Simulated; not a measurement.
# BaTe: stress in a strained cell

BaTe is deformed so: equal xy, yz and zx engineering shear strains of -1.5 %. What stress and forces result, by LAPW, PAW and all-electron datasets made for the crystal?

Program: an electronic-structure code. Level of theory: DFT PBE, scalar-relativistic. These are calculated values, not measurements.

1 further run of the same task is left out (set aside as unsound or not needed).

### 1 The structure to begin with

Symmetry: Fm-3m, No. 225, cubic system. The conventional cell has a = 7.064 Å, b = 7.064 Å, c = 7.064 Å, α = 90.00°, β = 90.00°, γ = 90.00°. Ba (site symmetry m-3m) has 6 Te at 3.53 Å as nearest neighbours. Te (site symmetry m-3m) is surrounded by 6 Ba at 3.53 Å.

Structure file:

```
CELL_PARAMETERS angstrom
0.00000 3.53194 3.53194
3.53194 0.00000 3.53194
3.53194 3.53194 0.00000
ATOMIC_POSITIONS crystal
Ba 0.00000 0.00000 0.00000
Te 0.50000 0.50000 0.50000
```

Atoms are numbered in the order of the input: Ba1, Te2.

### 2 The deformed structure

Space group Fm-3m before, R-3m after.

### 3 All-electron LAPW

input.yaml

```yaml
crystal:
  lattice:
    - [-0.0529790906, 3.5054498312, 3.5054498312]
    - [3.5054498312, -0.0529790906, 3.5054498312]
    - [3.5054498312, 3.5054498312, -0.0529790906]
  atoms:
    - { symbol: Ba, position: [0.0, 0.0, 0.0] }
    - { symbol: Te, position: [0.5, 0.5, 0.5] }
kpoints:
  mp_grid: { grid: [9, 9, 9] }
scf:
  occupations: { method: fermi_dirac, width: 0.03 }
hamiltonian:
  xc: pbe
  pseudopotentials: { kind: all_electron, lapw: { basis_error: 0.0005 } }
output:
  forces: true
  stress: true
  eigenvalues: true
```

The run is started by

```
$ dft run input.yaml --threads 1 --pin off --max-ram 2048MiB --backend cpu --events-out ev --progress --plain --runs-dir out
```

Standard output, cut to the lines that bear on the results:

```text
LAPW: plane waves up to 5.960 Å⁻¹, error target 5.0e-4 eV per atom; small_component_spin mean_spin; Te in spheres of 1.787 Å, 24 of its electrons in bands, Dirac shells []; Ba in spheres of 1.745 Å, 28 of its electrons in bands, Dirac shells []
[...]
Pseudopotentials: kind: all_electron
Pseudopotential: Ba, LAPW, valence charge 28, Koelling and Harmon's equation, gaussian nucleus
Pseudopotential: Te, LAPW, valence charge 24, Koelling and Harmon's equation, gaussian nucleus
Functional definition: PBE
[...]
Crystal: 2 atoms, lattice volume = 88.104 Å³
Basis set: ecut = 135.3422414250692 eV, 331 PW (Γ), exchange–correlation at level 2
Bands: 32, of which v1, the nominal top of the filled ones, is band 26 counted from 1 (25 counted from 0)
Symmetry: 12 space group operations
Space group: R-3m (ITA 166), of the structure as read, at distance tolerance 4.4e-5 Å
k-points: 85 of 729
[...]
SCF iter   1: F=—  HF=-406260.370426 eV  |F-HF|=—  |Δ(HF+E_count)|=         —  Δρ=1.41e-2  dr2=4.80e-1  ethr=9.25e-4  ⟨swp⟩=2.2  Hψ=16874  notcnv=0
[...]
the basis was enlarged: its passes take 112.5 KiB over the memory plan, 1 of 1 planned eigensolver slots
[...]
SCF iter   8: F=-406260.288301 eV  HF=-406260.288301 eV  |F-HF|=2.16e-8  |Δ(HF+E_count)|=   1.04e-7  Δρ=4.47e-6  dr2=2.83e-8  ethr=1.24e-9  ⟨swp⟩=3.0  Hψ=9077  notcnv=0
[...]
SCF converged after 8 iterations
Free energy (F): -406260.288301 eV
[...]
E sigma→0 (E₀):  -406260.288301 eV
Fermi energy:    9.046801 eV
[...]
--- Forces (eV/Å), atoms counted from 1 ---
  atom   1  Ba     0.00000000     0.00000000    -0.00000000
  atom   2  Te    -0.00000000     0.00000000    -0.00000000
[...]
--- Stress (GPa, compression-positive) ---
        0.007888       0.162406       0.162406
        0.162406       0.007888       0.162406
        0.162406       0.162406       0.007888
  P = ⅓ Tr σ = 0.0079 GPa (0.079 kbar)
--- Band table (eV; the first three rows and the last of 85) ---
[...]
```

Run time: 14 s. Hardware: 1 thread, shared host.

In short: pressure 0.01 GPa; gap on the k mesh 1.63 eV (an odd mesh misses the zone boundary).

### 4 PAW with frozen cores

Edit input.yaml of step 3 so:

```diff
@@ -14,3 +14,3 @@
   xc: pbe
-  pseudopotentials: { kind: all_electron, lapw: { basis_error: 0.0005 } }
+  pseudopotentials: { kind: paw }
 output:
@@ -19 +19,2 @@
   eigenvalues: true
+  efg: { contact_densities: true }
```

The run is started by

```
$ dft run input.yaml --threads 1 --pin off --max-ram 2048MiB --backend cpu --events-out ev --progress --plain --runs-dir out
```

Standard output, cut to the lines that bear on the results:

```text
Te, Ba: output.efg is read without spin–orbit coupling, which moves field gradients at and beside such atoms by some per cent and up to a factor of two; PAW files take it under magnetization.noncollinear and magnetization.spin_orbit
[...]
Pseudopotentials: kind: paw
Pseudopotential: Ba, paw, valence charge 10, recommended cutoff 420 eV (normal)
Pseudopotential: Te, paw, valence charge 16, recommended cutoff 420 eV (normal)
[... 1 set-up line as earlier in the session ...]
[...]
Crystal: 2 atoms, lattice volume = 88.104 Å³
Basis set: ecut = 420 eV, 1747 PW (Γ), exchange–correlation on 72×72×72 points (8 copies of the dense FFT grid, shifted against one another)
Bands: 17, of which v1, the nominal top of the filled ones, is band 13 counted from 1 (12 counted from 0)
[... 2 set-up lines as earlier in the session ...]
k-points: 85 of 729
[...]
  atom   1  Ba    -0.00000000    -0.00000000     0.00000000
  atom   2  Te     0.00000000     0.00000000     0.00000000
[...]
--- Stress (GPa, compression-positive) ---
        0.005093       0.162462       0.162462
        0.162462       0.005093       0.162462
        0.162462       0.162462       0.005093
  P = ⅓ Tr σ = 0.0051 GPa (0.051 kbar)
--- PAW observables at the nuclei: V_zz in 10²¹ V/m², potentials from the cell's mean, atoms counted from 1 ---
  atom   1  Ba V_zz =    +0.592748   η = 0.0000   by run symmetry: allowed
            electrostatic potential = -9621.022610 V   contact ρ = 2065463.038481 e/Å³
  atom   2  Te V_zz =    -0.876738   η = 0.0000   by run symmetry: allowed
            electrostatic potential = -8646.979306 V   contact ρ = 1468704.200368 e/Å³
--- Band table (eV; the first three rows and the last of 85) ---
  k-point 0: bands = ["-28.7596", "-28.7596", "-28.7516", "-28.7516", "-28.7494", "-20.8709", "-6.0183", "-6.0182", "-6.0182", "-3.3176", "6.0925", "6.0925", "6.1628", "8.9643", "9.0840", "9.0840", "9.2597"]
[...]
```

Wall time 6 s (1 thread, shared host).

Result: pressure 0.01 GPa; gap on the k mesh 1.63 eV (an odd mesh misses the zone boundary); Vzz Ba1 0.59 (η = 0.00), Te2 -0.88 (η = 0.00) (10²¹ V/m²).

### 5 All-electron PAW on datasets made for the crystal

Edit input.yaml of step 4 so:

```diff
@@ -14,3 +14,3 @@
   xc: pbe
-  pseudopotentials: { kind: paw }
+  pseudopotentials: { kind: all_electron, datasets: crystal }
 output:
```

The run is started by

```
$ dft run input.yaml --threads 1 --pin off --max-ram 2048MiB --backend cpu --events-out ev --progress --plain --runs-dir out
```

Standard output, cut to the lines that bear on the results:

```text
[...]
Te, Ba: output.efg is read without spin–orbit coupling, which moves field gradients at and beside such atoms by some per cent and up to a factor of two; PAW files take it under magnetization.noncollinear and magnetization.spin_orbit
[...]
[... 1 set-up line as earlier in the session ...]
Pseudopotential: Ba, paw, valence charge 10, recommended cutoff 240 eV (normal), Koelling and Harmon's equation, gaussian nucleus
Pseudopotential: Te, paw, valence charge 16, recommended cutoff 240 eV (normal), Koelling and Harmon's equation, gaussian nucleus
[... 1 set-up line as earlier in the session ...]
[...]
Crystal: 2 atoms, lattice volume = 88.104 Å³
Basis set: ecut = 240 eV, 737 PW (Γ), exchange–correlation on 54×54×54 points (8 copies of the dense FFT grid, shifted against one another)
Bands: 12, of which v1, the nominal top of the filled ones, is band 8 counted from 1 (7 counted from 0)
[... 1 set-up line as earlier in the session ...]
[...]
--- Forces (eV/Å), atoms counted from 1 ---
  atom   1  Ba    -0.00000000    -0.00000000     0.00000000
  atom   2  Te     0.00000000     0.00000000     0.00000000
[...]
--- Stress (GPa, compression-positive) ---
        0.007249       0.162400       0.162400
        0.162400       0.007249       0.162400
        0.162400       0.162400       0.007249
  P = ⅓ Tr σ = 0.0072 GPa (0.072 kbar)
  It holds what live shells' own plane waves past their cutoff add
--- PAW observables at the nuclei: V_zz in 10²¹ V/m², potentials from the cell's mean, atoms counted from 1 ---
  atom   1  Ba V_zz =    +0.595945   η = 0.0000   by run symmetry: allowed
            electrostatic potential = -9621.007605 V   contact ρ = 2065102.581070 e/Å³
  atom   2  Te V_zz =    -0.860587   η = 0.0000   by run symmetry: allowed
            electrostatic potential = -8646.973465 V   contact ρ = 1468545.384543 e/Å³
--- Band table (eV; the first three rows and the last of 85) ---
  k-point 0: bands = ["-18.7821", "-3.9292", "-3.9292", "-3.9292", "-1.2277", "8.1824", "8.1824", "8.2526", "11.0538", "11.1733"]
[...]
```

Run time: 15 s. Hardware: 1 thread, shared host.

In short: pressure 0.01 GPa; gap on the k mesh 1.63 eV (an odd mesh misses the zone boundary); Vzz Ba1 0.60 (η = 0.00), Te2 -0.86 (η = 0.00) (10²¹ V/m²).

### 6 Side by side

Stress (GPa, compression positive):

| method | xx | yy | zz | yz | xz | xy |
| --- | --- | --- | --- | --- | --- | --- |
| LAPW | 0.01 | 0.01 | 0.01 | 0.16 | 0.16 | 0.16 |
| PAW | 0.01 | 0.01 | 0.01 | 0.16 | 0.16 | 0.16 |
| crystal datasets | 0.01 | 0.01 | 0.01 | 0.16 | 0.16 | 0.16 |

| method | pressure (GPa) | gap on the k mesh (eV) | Vzz Ba1 (10²¹ V/m²) | Vzz Te2 (10²¹ V/m²) | SCF cycles, all passes | time |
| --- | --- | --- | --- | --- | --- | --- |
| LAPW | 0.01 | 1.63 | – | – | 8 | 14 s |
| PAW | 0.01 | 1.63 | 0.59 | -0.88 | 6 | 6 s |
| crystal datasets | 0.01 | 1.63 | 0.60 | -0.86 | 16 | 15 s |

### 7 Outcome

| quantity | value |
| --- | --- |
| pressure | LAPW 0.01, PAW 0.01, crystal datasets 0.01 GPa |
| largest shear or deviatoric stress (LAPW) | 0.16 GPa |

The largest part of the stress beyond the pressure is 0.16 GPa in size; the atoms are carried along and not relaxed. No run of the undeformed cell stands beside it, so the pressure holds what the given cell had before the change. PAW: stress within 0.01 GPa of LAPW. Crystal datasets: stress within 0.01 GPa of LAPW. Spin-orbit coupling is left out, though the cell holds Ba; in elements this heavy it can shift bands and gaps by tenths of an eV.

These are semilocal Kohn-Sham gaps, which aren't the measured quantity. Such gaps usually fall short of the measured ones; spin-orbit coupling, left out here, narrows gaps with Te, so the two errors partly cancel.
